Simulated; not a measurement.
# TaAl2N3: the cost of one run

Program: an electronic-structure code. Level of theory: DFT PBE, scalar-relativistic, plane waves, PAW. These are calculated values, not measurements.

### Step 1. The structure to begin with

The structure is hexagonal, space group P-6m2 (No. 187). The conventional cell has a = 3.139 Å, b = 3.139 Å, c = 9.241 Å, α = 90.00°, β = 90.00°, γ = 120.00°. Around Ta (site symmetry -6m2) lie 6 N at 2.38 Å. Al (site symmetry 3m) is surrounded by 6 N at 2.38 Å. N (site symmetry 3m) has 3 Al at 2.38 Å and 3 Ta at 2.38 Å as nearest neighbours. N (site symmetry -6m2) has 6 Al at 2.38 Å as nearest neighbours.

As a file:

```cif
data_structure
_symmetry_space_group_name_H-M 'P 1'
_symmetry_Int_Tables_number 1
_cell_length_a 3.1390
_cell_length_b 3.1390
_cell_length_c 9.2407
_cell_angle_alpha 90.000
_cell_angle_beta 90.000
_cell_angle_gamma 120.000
_cell_volume 78.85
loop_
_atom_site_label
_atom_site_type_symbol
_atom_site_fract_x
_atom_site_fract_y
_atom_site_fract_z
_atom_site_occupancy
Ta1 Ta 0.33333 0.66667 0.00000 1
Al1 Al 0.33333 0.66667 0.33333 1
Al2 Al 0.33333 0.66667 0.66667 1
N1 N 0.00000 0.00000 0.83333 1
N2 N 0.00000 0.00000 0.16667 1
N3 N 0.00000 0.00000 0.50000 1
```

The start is an ordering of an alloy on its end members' structure types: elements ordered on the sites of the TaN type, Ta/Al on Ta (P-6m2, No. 187).

### Step 2. Probe: one point on a coarse mesh

The input, input.yaml:

```yaml
crystal:
  lattice:
    - [3.13898629, 0.0, 0.0]
    - [-1.56949314, 2.71844187, 0.0]
    - [0.0, 0.0, 9.2406748]
  atoms:
    - { symbol: Ta, position: [0.33333333, 0.66666667, 0.0] }
    - { symbol: Al, position: [0.33333333, 0.66666667, 0.33333333] }
    - { symbol: Al, position: [0.33333333, 0.66666667, 0.66666667] }
    - { symbol: "N", position: [0.0, 0.0, 0.83333333] }
    - { symbol: "N", position: [0.0, 0.0, 0.16666667] }
    - { symbol: "N", position: [0.0, 0.0, 0.5] }
basis:
  ecutwfc: 420
kpoints:
  mp_grid: { grid: [6, 6, 2] }
hamiltonian:
  xc: pbe
scf:
  occupations: { method: gaussian, width: 0.1 }
  lower_state_search: "off"
output:
  forces: true
  stress: true
  eigenvalues: true
```

The run is started by

```bash
$ dft run input.yaml --threads 1 --pin off --max-ram 2560MiB --backend cpu --events-out ev --progress --plain --runs-dir out
```

What time and memory should one allow on 1 thread of Arm Neoverse V1, shared host?

About 2.9 s, with a peak of 0.3 GiB.
